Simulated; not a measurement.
What does this script print? It uses an electronic-structure code, Python API.

The script, `bde.py`:
```python
# -*- coding: utf-8 -*-
"""Cost of removing each kind of hydrogen from CH6GeO2Si, fragments frozen."""

import dft as az


def total_energy(molecule, charge=0, unpaired=0):
    calc = (
        molecule.calculation()
        .basis(gaussian="cc-pVDZ")
        .functional("b3lyp")
    )
    if charge:
        calc = calc.charge(charge)
    if unpaired:
        calc = calc.spin("collinear", total=unpaired)
    return calc.run().report["free_energy_ev"]

def without(molecule, index):
    rest = az.Crystal.molecule()
    for i, site in enumerate(molecule.cartesian_sites):
        if i != index:
            rest = rest.atom(site.symbol, site.position_ang)
    return rest

geometry_ang = [
    ("C", (-1.1865, 0.7489, -0.0705)),
    ("O", (-0.6999, 0.6436, 1.2237)),
    ("Si", (0.47, -0.5802, 1.124)),
    ("Ge", (1.0173, -0.234, -1.0229)),
    ("O", (-0.2507, 1.0818, -1.0828)),
    ("H", (-1.8361, -0.0847, -0.3752)),
    ("H", (-1.9242, 1.643, -0.0535)),
    ("H", (-0.0458, -1.8918, 1.3678)),
    ("H", (1.658, -0.2372, 2.0337)),
    ("H", (2.3827, 0.2841, -1.2367)),
    ("H", (0.4804, -1.4306, -1.887)),
]
geometry = az.Crystal.molecule()
for symbol, xyz in geometry_ang:
    geometry = geometry.atom(symbol, xyz)

whole = total_energy(geometry, 0)
hydrogen = total_energy(az.Crystal.molecule().atom("H", (0, 0, 0)), 0, 1)
print(f"E(molecule) = {whole:.5f} eV, E(H) = {hydrogen:.5f} eV")
for index in [6, 8, 10]:
    radical = total_energy(without(geometry, index), 0, 1)
    print(f"H{index}: homolysis {96.485332 * (radical + hydrogen - whole):.1f} kJ/mol")
```

Output of `python bde.py`:
```text
E(molecule) = -69625.63792 eV, E(H) = -13.63992 eV
H6: homolysis 412.2 kJ/mol
H8: homolysis 382.9 kJ/mol
H10: homolysis 341.0 kJ/mol
```

Total energies depend on the basis set; only differences at equal settings carry meaning. The geometry is a force-field or estimated start, not a minimum of this method, and the basis set is short of its limit. All parts are taken at fixed geometry, without zero-point energy. b3lyp holds the VWN-RPA fit, as in Gaussian; the form of ORCA and Turbomole is b3lyp5. Timing: 40 s on 1 thread of Arm Neoverse V1 (shared host), peak memory 0.45 GiB.
